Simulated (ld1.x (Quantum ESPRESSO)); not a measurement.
# Nd: generating and testing an RRKJ potential, part 2 of 2

Do these settings give a usable potential? It is generated, then checked for transferability, scattering, ghosts and hardness.

ld1.x (Quantum ESPRESSO) 7.5; LDA (PW92), scalar-relativistic. Step numbers count through all parts.

**3. Configuration tests**

Nd.test.in reads:

```
 &input
   title='Nd', zed=60., rel=1, dft='PW', iswitch=2,
   config='[Xe] 4f4 5d0 6s1 6p0'
 /
 &test
   file_pseudo='Nd.UPF', nconf=10,
   configts(1)='4f4 5s2 5p6 5d0 6s1 6p0',
   configts(2)='4f4 5s2 5p6 5d0 6s2 6p0',
   configts(3)='4f4 5s2 5p6 5d0 6s0 6p0',
   configts(4)='4f3 5s2 5p6 5d0 6s0 6p0',
   configts(5)='4f3 5s2 5p6 5d1 6s1 6p0',
   configts(6)='4f5 5s2 5p6 5d0 6s0 6p0',
   configts(7)='4f2 5s2 5p6 5d0 6s0 6p0',
   configts(8)='4f4 5s2 5p6 5d0 6s1.5 6p0',
   configts(9)='4f4 5s2 5p6 5d0 6s1 6p0', lsdts(9)=1,
   configts(10)='4f4 5s2 5p6 5d0 6s2 6p0', lsdts(10)=1
 /
```

Started as:

```bash
$ ld1.x < Nd.test.in > Nd.test.out
```

Nd.test.out, the pseudopotential blocks, each with the warnings that came before it:

```text
     ---------------------- Testing the pseudopotential ----------------------

     Nd
     scalar relativistic calculation

     atomic number is 60.00   valence charge is 14.00
     dft =PW   lsd =0 sic =0 latt =0  beta=0.20 tr2=1.0E-14
     mesh =1257 r(mesh) = 100.04854 xmin = -7.00 dx = 0.01250

     n l     nl             e AE (Ry)        e PS (Ry)    De AE-PS (Ry)
     4 3     4F   1( 4.00)       -0.58186       -0.58186       -0.00000
     1 0     5S   1( 2.00)       -3.42683       -3.42684        0.00002
     2 1     5P   1( 6.00)       -2.07189       -2.07189       -0.00000
     3 2     5D   1( 0.00)       -0.55350       -0.55350        0.00000
     2 0     6S   1( 1.00)       -0.62104       -0.62774        0.00670  !
     3 1     6P   1( 0.00)       -0.39523       -0.40156        0.00634  !

     eps = 2.4E-15  iter = 14

     Etot =  -19233.754247 Ry,   -9616.877123 Ha, -261688.557883 eV
     Etotps =  -177.908940 Ry,     -88.954470 Ha,   -2420.574440 eV

     Ekin =      90.156265 Ry,      45.078133 Ha,    1226.638479 eV
     Encl =    -249.663179 Ry,    -124.831589 Ha,   -3396.840591 eV
     Ehrt =      94.669331 Ry,      47.334665 Ha,    1288.041859 eV
     Ecxc =     -83.475546 Ry,     -41.737773 Ha,   -1135.742664 eV
     (Ecc =     -63.458048 Ry,     -31.729024 Ha,    -863.390727 eV)
     Epseu=     -29.595811 Ry,     -14.797906 Ha,    -402.671524 eV

     ---------------------- End of pseudopotential test ----------------------

     ---------------------- Testing the pseudopotential ----------------------

     Nd
     [...]
     n l     nl             e AE (Ry)        e PS (Ry)    De AE-PS (Ry)
     4 3     4F   1( 4.00)       -0.14255       -0.13225       -0.01030  !
     1 0     5S   1( 2.00)       -2.98235       -2.97325       -0.00910  !
     2 1     5P   1( 6.00)       -1.62902       -1.62048       -0.00854  !
     3 2     5D   1( 0.00)       -0.15111       -0.13967       -0.01144  !
     2 0     6S   1( 2.00)       -0.26713       -0.25748       -0.00966  !
     3 1     6P   1( 0.00)       -0.09388       -0.08306       -0.01082  !

     eps = 1.9E-15  iter = 19

     Etot =  -19234.194584 Ry,   -9617.097292 Ha, -261694.548981 eV
     Etotps =  -178.346861 Ry,     -89.173431 Ha,   -2426.532663 eV
     dEtot_ae =      -0.440338 Ry
     dEtot_ps =      -0.437921 Ry,   Delta E=      -0.002416 Ry

     [...]
     ---------------------- End of pseudopotential test ----------------------

     ---------------------- Testing the pseudopotential ----------------------

     Nd
     [...]
     n l     nl             e AE (Ry)        e PS (Ry)    De AE-PS (Ry)
     4 3     4F   1( 4.00)       -1.09207       -1.10795        0.01587  !
     1 0     5S   1( 2.00)       -3.94323       -3.95613        0.01290  !
     2 1     5P   1( 6.00)       -2.58370       -2.59611        0.01241  !
     3 2     5D   1( 0.00)       -1.00767       -1.03086        0.02319  !
     2 0     6S   1( 0.00)       -0.98535       -1.04212        0.05677  !
     3 1     6P   1( 0.00)       -0.69814       -0.77113        0.07299  !

     eps = 4.2E-15  iter = 12

     Etot =  -19232.946895 Ry,   -9616.473447 Ha, -261677.573301 eV
     Etotps =  -177.076720 Ry,     -88.538360 Ha,   -2409.251506 eV
     dEtot_ae =       0.807352 Ry
     dEtot_ps =       0.832220 Ry,   Delta E=      -0.024868 Ry

     [...]
     ---------------------- End of pseudopotential test ----------------------

     ---------------------- Testing the pseudopotential ----------------------

     Nd
     [...]
     n l     nl             e AE (Ry)        e PS (Ry)    De AE-PS (Ry)
     4 3     4F   1( 3.00)       -2.28713       -2.26311       -0.02402  !
     1 0     5S   1( 2.00)       -4.97482       -4.96925       -0.00556  !
     2 1     5P   1( 6.00)       -3.54546       -3.55798        0.01252  !
     3 2     5D   1( 0.00)       -1.78458       -1.79364        0.00905  !
     2 0     6S   1( 0.00)       -1.56808       -1.64426        0.07618  !
     3 1     6P   1( 0.00)       -1.20089       -1.31248        0.11159  !

     eps = 4.2E-15  iter = 20

     Etot =  -19231.274015 Ry,   -9615.637007 Ha, -261654.812609 eV
     Etotps =  -175.407091 Ry,     -87.703545 Ha,   -2386.535051 eV
     dEtot_ae =       2.480232 Ry
     dEtot_ps =       2.501849 Ry,   Delta E=      -0.021617 Ry

     [...]
     ---------------------- End of pseudopotential test ----------------------

     ---------------------- Testing the pseudopotential ----------------------

     Nd
     [...]
     n l     nl             e AE (Ry)        e PS (Ry)    De AE-PS (Ry)
     4 3     4F   1( 3.00)       -0.97505       -0.95009       -0.02496  !
     1 0     5S   1( 2.00)       -3.67311       -3.66084       -0.01227  !
     2 1     5P   1( 6.00)       -2.26936       -2.27287        0.00351
     3 2     5D   1( 1.00)       -0.64516       -0.63531       -0.00985  !
     2 0     6S   1( 1.00)       -0.66310       -0.66973        0.00662  !
     3 1     6P   1( 0.00)       -0.41987       -0.42988        0.01002  !

     eps = 8.0E-15  iter = 21

     Etot =  -19233.579654 Ry,   -9616.789827 Ha, -261686.182435 eV
     Etotps =  -177.742922 Ry,     -88.871461 Ha,   -2418.315657 eV
     dEtot_ae =       0.174592 Ry
     dEtot_ps =       0.166017 Ry,   Delta E=       0.008575 Ry

     [...]
     ---------------------- End of pseudopotential test ----------------------

     Warning: n=2, l=1 expected 0 nodes, found 1
     ---------------------- Testing the pseudopotential ----------------------

     Nd
     [...]
     n l     nl             e AE (Ry)        e PS (Ry)    De AE-PS (Ry)
     4 3     4F   1( 5.00)       -0.22864       -0.24469        0.01605  !
     1 0     5S   1( 2.00)       -3.13677       -3.14872        0.01194  !
     2 1     5P   1( 6.00)       -1.82102       -1.82598        0.00497
     3 2     5D   1( 0.00)       -0.41095       -0.42593        0.01497  !
     2 0     6S   1( 0.00)       -0.52714       -0.55001        0.02287  !
     3 1     6P   1( 0.00)       -0.32794       -0.34896        0.02103  !

     eps = 3.0E-15  iter = 16

     Etot =  -19233.567669 Ry,   -9616.783835 Ha, -261686.019368 eV
     Etotps =  -177.715566 Ry,     -88.857783 Ha,   -2417.943459 eV
     dEtot_ae =       0.186577 Ry
     dEtot_ps =       0.193374 Ry,   Delta E=      -0.006796 Ry

     [...]
     ---------------------- End of pseudopotential test ----------------------

     ---------------------- Testing the pseudopotential ----------------------

     Nd
     [...]
     n l     nl             e AE (Ry)        e PS (Ry)    De AE-PS (Ry)
     4 3     4F   1( 2.00)       -3.68469       -3.56916       -0.11553  !
     1 0     5S   1( 2.00)       -6.12105       -6.07865       -0.04239  !
     2 1     5P   1( 6.00)       -4.61264       -4.62098        0.00834  !
     3 2     5D   1( 0.00)       -2.67271       -2.65120       -0.02151  !
     2 0     6S   1( 0.00)       -2.22850       -2.32797        0.09947  !
     3 1     6P   1( 0.00)       -1.78745       -1.95798        0.17052  !

     eps = 4.6E-15  iter = 12

     Etot =  -19228.299647 Ry,   -9614.149824 Ha, -261614.344274 eV
     Etotps =  -172.500908 Ry,     -86.250454 Ha,   -2346.994418 eV
     dEtot_ae =       5.454600 Ry
     dEtot_ps =       5.408032 Ry,   Delta E=       0.046568 Ry

     [...]
     ---------------------- End of pseudopotential test ----------------------

     ---------------------- Testing the pseudopotential ----------------------

     Nd
     [...]
     n l     nl             e AE (Ry)        e PS (Ry)    De AE-PS (Ry)
     4 3     4F   1( 4.00)       -0.35182       -0.34594       -0.00588  !
     1 0     5S   1( 2.00)       -3.19414       -3.18898       -0.00516  !
     2 1     5P   1( 6.00)       -1.84032       -1.83544       -0.00488
     3 2     5D   1( 0.00)       -0.34360       -0.33700       -0.00660  !
     2 0     6S   1( 1.50)       -0.43871       -0.43559       -0.00312
     3 1     6P   1( 0.00)       -0.23866       -0.23401       -0.00465

     eps = 7.9E-15  iter = 16

     Etot =  -19234.018734 Ry,   -9617.009367 Ha, -261692.156422 eV
     Etotps =  -178.174258 Ry,     -89.087129 Ha,   -2424.184274 eV
     dEtot_ae =      -0.264488 Ry
     dEtot_ps =      -0.265318 Ry,   Delta E=       0.000830 Ry

     [...]
     ---------------------- End of pseudopotential test ----------------------

     ---------------------- Testing the pseudopotential ----------------------

     Nd
     [...]
     n l     nl             e AE (Ry)        e PS (Ry)    De AE-PS (Ry)
     4 3     4F   1( 4.00)       -0.64138       -0.65310        0.01171  !
     1 0     5S   1( 1.00)       -3.47270       -3.47804        0.00535  !
     2 1     5P   1( 3.00)       -2.10889       -2.11337        0.00448
     3 2     5D   1( 0.00)       -0.57866       -0.57592       -0.00274
     2 0     6S   1( 1.00)       -0.64479       -0.64837        0.00358
     3 1     6P   1( 0.00)       -0.41298       -0.41755        0.00457
     4 3     4F   2( 0.00)       -0.46116       -0.43883       -0.02233  !
     1 0     5S   2( 1.00)       -3.33956       -3.32786       -0.01169  !
     2 1     5P   2( 3.00)       -2.00084       -1.99009       -0.01076  !
     3 2     5D   2( 0.00)       -0.50533       -0.51135        0.00602  !
     2 0     6S   2( 0.00)       -0.57539       -0.59209        0.01670  !
     3 1     6P   2( 0.00)       -0.35830       -0.37426        0.01595  !

     eps = 7.2E-15  iter = 19

     Etot =  -19233.951827 Ry,   -9616.975913 Ha, -261691.246098 eV
     Etotps =  -178.138188 Ry,     -89.069094 Ha,   -2423.693516 eV
     dEtot_ae =      -0.197580 Ry
     dEtot_ps =      -0.229248 Ry,   Delta E=       0.031668 Ry

     [...]
     ---------------------- End of pseudopotential test ----------------------

     ---------------------- Testing the pseudopotential ----------------------

     Nd
     [...]
     n l     nl             e AE (Ry)        e PS (Ry)    De AE-PS (Ry)
     4 3     4F   1( 4.00)       -0.19871       -0.20078        0.00208
     1 0     5S   1( 1.00)       -3.02750       -3.02422       -0.00328
     2 1     5P   1( 3.00)       -1.66444       -1.66080       -0.00364
     3 2     5D   1( 0.00)       -0.16366       -0.15185       -0.01181  !
     2 0     6S   1( 1.00)       -0.27237       -0.26314       -0.00923  !
     3 1     6P   1( 0.00)       -0.09618       -0.08585       -0.01033  !
     4 3     4F   2( 0.00)       -0.02599       -0.00780       -0.01819  !
     1 0     5S   2( 1.00)       -2.89934       -2.87931       -0.02003  !
     2 1     5P   2( 3.00)       -1.56513       -1.54597       -0.01916  !
     3 2     5D   2( 0.00)       -0.13068       -0.11965       -0.01103  !
     2 0     6S   2( 1.00)       -0.25854       -0.24789       -0.01065  !
     3 1     6P   2( 0.00)       -0.09057       -0.07886       -0.01171  !

     eps = 7.2E-15  iter = 18

     Etot =  -19234.369113 Ry,   -9617.184557 Ha, -261696.923572 eV
     Etotps =  -178.555008 Ry,     -89.277504 Ha,   -2429.364642 eV
     dEtot_ae =      -0.614867 Ry
     dEtot_ps =      -0.646068 Ry,   Delta E=       0.031201 Ry

     [...]
     ---------------------- End of pseudopotential test ----------------------
```

Excitation and ionisation energies from 4f4 5s2 5p6 5d0 6s1 6p0, with the error of the potential. Spin-polarised rows fill open shells by Hund's rule and count from the unpolarised reference. A star marks tests that logged a warning.

| valence configuration | charge | ΔE all-electron (eV) | error AE − PS (meV) |
| --- | --- | --- | --- |
| 4f4 5s2 5p6 5d0 6s2 6p0 | 0 | -5.991 | -33 |
| 4f4 5s2 5p6 5d0 6s0 6p0 | +2 | 10.985 | -338 |
| 4f3 5s2 5p6 5d0 6s0 6p0 | +3 | 33.745 | -294 |
| 4f3 5s2 5p6 5d1 6s1 6p0 | +1 | 2.375 | +117 |
| 4f5 5s2 5p6 5d0 6s0 6p0 * | +1 | 2.539 | -92 |
| 4f2 5s2 5p6 5d0 6s0 6p0 | +4 | 74.214 | +634 |
| 4f4 5s2 5p6 5d0 6s1.5 6p0 | +0.5 | -3.599 | +11 |
| 4f4 5s2 5p6 5d0 6s1 6p0 (spin-polarised) | +1 | -2.688 | +431 |
| 4f4 5s2 5p6 5d0 6s2 6p0 (spin-polarised) | 0 | -8.366 | +425 |

**4. Does it scatter like the atom?**

Taken from the files of the generation run. The phase is arctan(r·u′/u) with u = r·R, unwrapped, with energies in Ry. A pole is an energy at which the radial function vanishes at the test radius. The pseudo phase is shifted by a multiple of π to meet the all-electron one at the reference energy. Levels narrower than the energy grid can be missing from the poles. The last column is the largest difference on the grid between −1 and +1 Ry.

```tsv
channel	radius (bohr)	reference (Ry)	poles AE	poles PS	window around the reference with phases within 0.05 rad (Ry)	largest difference near zero (rad)
s	3.24	-3.43	-3.39, 1.54	-3.39, 1.35, 4.41	below -0.7	0.088
p	3.24	-2.07	-1.95, 2.64	-1.95, 1.99	below -0.3	0.305
d	3.24	-0.55	0.06, 4.60	0.06, 4.46	the whole range	0.000
f	3.24	-0.58	-0.54, 2.45	-0.54, 2.57	below 0.7	0.077
```

Phases (rad) along the scan:

```
E (Ry)    p AE    p PS    d AE    d PS
 -5.00   1.414   1.414   1.423   1.423
 -4.48   1.401   1.401   1.413   1.413
 -3.96   1.385   1.385   1.401   1.401
 -3.44   1.361   1.361   1.385   1.386
 -2.92   1.317   1.317   1.365   1.365
 -2.40   1.148   1.147   1.334   1.334
 -1.88  -1.631  -1.632   1.282   1.282
 -1.36  -1.792  -1.794   1.169   1.169
 -0.84  -1.900  -1.909   0.619   0.619
 -0.32  -2.105  -2.144  -1.322  -1.322
  0.20  -2.826  -3.116  -1.620  -1.620
  0.72  -4.106  -4.283  -1.755  -1.755
  1.24  -4.474  -4.561  -1.927  -1.927
  1.76  -4.606  -4.676  -2.451  -2.457
  2.28  -4.677  -4.756  -3.967  -3.984
  2.80  -4.727  -4.845  -4.435  -4.444
  3.32  -4.770  -5.032  -4.576  -4.584
  3.84  -4.816  -6.453  -4.647  -4.655
  4.36  -4.878  -7.586  -4.694  -4.704
  4.88  -4.986  -7.743  -4.732  -4.746
```

**5. Plane-wave convergence, by spherical Bessel functions**

A separate test, outside the generator: the pseudo-atom's Hamiltonian at the reference potential is diagonalised in spherical Bessel functions j_l(qr) that vanish at 20 bohr, with q² up to the cutoff.

All-electron valence levels (Ry): 5s -3.4268, 6s -0.6210, 5p -2.0719, 6p -0.3952, 5d -0.5535, 4f -0.5819. The lowest levels of each channel (Ry) by cutoff; the last column sums, over occupied levels, occupation times the distance from the level at 400 Ry. A positive value at high cutoff is not a bound level.

```
cutoff (Ry)     s #1     s #2     p #1     p #2     d #1     f #1  Σ f·Δε (mRy)
          8  -2.9387  -0.5686  -2.0441  -0.3914  -0.5363  -0.0851        3189.7
         21  -3.3604  -0.6162  -2.0719  -0.4012  -0.5535  -0.0859        2128.9
         40  -3.3858  -0.6200  -2.0719  -0.4016  -0.5535  -0.0865        2071.8
         70  -3.4242  -0.6272  -2.0719  -0.4016  -0.5535  -0.1560        1709.7
        110  -3.4268  -0.6277  -2.0719  -0.4016  -0.5535  -0.5799           8.4
        160  -3.4269  -0.6278  -2.0719  -0.4016  -0.5535  -0.5818           0.7
        200  -3.4269  -0.6278  -2.0719  -0.4016  -0.5535  -0.5818           0.4
        400  -3.4269  -0.6278  -2.0719  -0.4016  -0.5535  -0.5819           0.0
```

The sum stays within 10 mRy from 110 Ry and within 1 mRy from 160 Ry. The sum leaves out empty levels, which can need more. Ghost test: no level below the all-electron spectrum of its channel (s, p, d, f tested).

**6. What came out**

What follows sums up all 2 parts.

| quantity | value |
| --- | --- |
| cutoffs for 10 and 1 mRy, occupied levels | 110 Ry and 160 Ry |
| bound ghosts | none found |
| largest miss of a reference level | 91 meV (6s) |
| largest test error (AE − PS), unpolarised tests | +634 meV, for 4f2 5s2 5p6 5d0 6s0 6p0 |
| largest phase difference near zero energy, channels read | 0.305 rad |

What this shows: Already in the reference configuration the 6s level is off by 91 meV; it has no partial wave or projector of its own. The worst unpolarised test, 4f2 5s2 5p6 5d0 6s0 6p0, is off by 634 meV on 74.2 eV; by total energies transferability rates as poor. That test lies far up in energy; among those under 40 eV, nearer to bonding, the largest error is 338 meV. By its cutoff, 110 Ry for the looser tolerance, it is hard. The slowest occupied level is 4f: taken alone it needs 140 Ry to come within 1 mRy, against 80 Ry for 5s. It is free of bound ghosts as far as tested. Of the channels read, p scatters worst near zero energy, by up to 0.31 rad. In the p channel the atom's pole at 2.64 Ry sits lower, at 1.99 Ry, in the pseudo curve.

The run behind this needed 2.9 s of wall time on one thread of Arm Neoverse V1. The machine was shared with other jobs.
